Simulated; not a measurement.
**Li2Hf2O: what a guessed cell relaxes into**

Where does this trial cell of Li2Hf2O go when cell and atoms are let free?

Program: an electronic-structure code. Level of theory: DFT PBE, scalar-relativistic, plane waves, PAW. These are calculated values, not measurements.

## 1. The system as given

It takes space group P4/mmm (No. 123, tetragonal). The conventional cell has a = 3.854 Å, b = 3.854 Å, c = 5.227 Å, α = 90.00°, β = 90.00°, γ = 90.00°. Li (site symmetry 4mm) is surrounded by 4 Hf at 2.36 Å and 2 Li at 2.51 to 2.72 Å and 4 O at 3.00 Å. Around Hf (site symmetry mmm) lie 4 Li at 2.36 Å and 4 Hf at 2.72 Å and 4 O at 3.25 Å. Around O (site symmetry 4/mmm) lie 8 Li at 3.00 Å and 8 Hf at 3.25 Å.

As a file:

```
Li Hf O
1.0
     3.85354    0.00000    0.00000
     0.00000    3.85354    0.00000
     0.00000    0.00000    5.22721
Li Hf O
2 2 1
Cartesian
  1.9268 1.9268 1.2545
  1.9268 1.9268 3.9727
  0.0000 1.9268 2.6136
  1.9268 0.0000 2.6136
  0.0000 0.0000 0.0000
```

Recipe of the guess: species swapped into a database cell of CeMg2Si2 (P4/mmm, No. 123), with O on the Ce sites, Hf on the Mg sites and Li on the Si sites. The dimensions are guesses.

## 2. Probe: one point on a coarse mesh

Contents of input.yaml:

```yaml
crystal:
  lattice:
    - [3.85353634, 0.0, 0.0]
    - [0.0, 3.85353634, 0.0]
    - [0.0, 0.0, 5.22720858]
  atoms:
    - { symbol: Li, position: [0.5, 0.5, 0.23999999] }
    - { symbol: Li, position: [0.5, 0.5, 0.76000001] }
    - { symbol: Hf, position: [0.0, 0.5, 0.5] }
    - { symbol: Hf, position: [0.5, 0.0, 0.5] }
    - { symbol: O, position: [0.0, 0.0, 0.0] }
basis:
  ecutwfc: 420
kpoints:
  mp_grid: { grid: [4, 4, 4] }
hamiltonian:
  xc: pbe
scf:
  occupations: { method: gaussian, width: 0.1 }
  lower_state_search: "off"
output:
  forces: true
  stress: true
  eigenvalues: true
```

Command:

```sh
> dft run input.yaml --threads 1 --pin off --max-ram 2560MiB --backend cpu --events-out ev --progress --plain --runs-dir out
```

Log (excerpt; [...] marks lines left out):

```text
Warning: RAYON_NUM_THREADS=1 ignored (pool sized by the plan → 1); use --threads N
[...]
Pseudopotentials: kind: paw
Pseudopotential: Li, paw, valence charge 3, recommended cutoff 420 eV (normal), Li.paw
Pseudopotential: Hf, paw, valence charge 26, recommended cutoff 420 eV (normal), Hf.paw
Pseudopotential: O, paw, valence charge 6, recommended cutoff 420 eV (normal), O.paw
Functional definition: PBE
[...]
Crystal: 5 atoms, lattice volume = 77.623 Å³
Basis set: ecut = 420 eV, 1513 PW (Γ), exchange–correlation on 54×54×72 points (8 copies of the dense FFT grid, shifted against one another)
Bands: 39, of which v1, the nominal top of the filled ones, is band 32 counted from 1 (31 counted from 0)
Symmetry: 16 space group operations
[...]
SCF converged after 8 iterations
Free energy (F): -32410.434085 eV
[...]
E sigma→0 (E₀):  -32410.424165 eV
Entropy (-TS):   -0.019840 eV (-3.968 meV/atom)
Fermi energy:    12.719124 eV
[...]
--- Forces (eV/Å), atoms counted from 1 ---
  atom   1  Li     0.00000000     0.00000000    -4.42835842
  atom   2  Li    -0.00000000     0.00000000     4.42835842
  atom   3  Hf     0.00000000     0.00000000     0.00000000
  atom   4  Hf    -0.00000000    -0.00000000     0.00000000
  atom   5  O      0.00000000     0.00000000     0.00000000
[...]
--- Stress (GPa, compression-positive) ---
       19.691060       0.000000       0.000000
        0.000000      19.691060       0.000000
        0.000000       0.000000      11.062780
  P = ⅓ Tr σ = 16.8150 GPa (168.150 kbar)
--- Band table (eV; the first three rows and the last of 18) ---
[...]
```

Wall time 8.7 s (1 thread of Intel Xeon at 2.50GHz (Skylake/Cascade Lake), shared host); peak memory 0.39 GiB.

Read-out: pressure 16.8 GPa, largest force 4.43 eV/Å, gap on this mesh none (metal). A guess like this is first relaxed loosely on the coarse mesh.

[end of part 1 of 3]
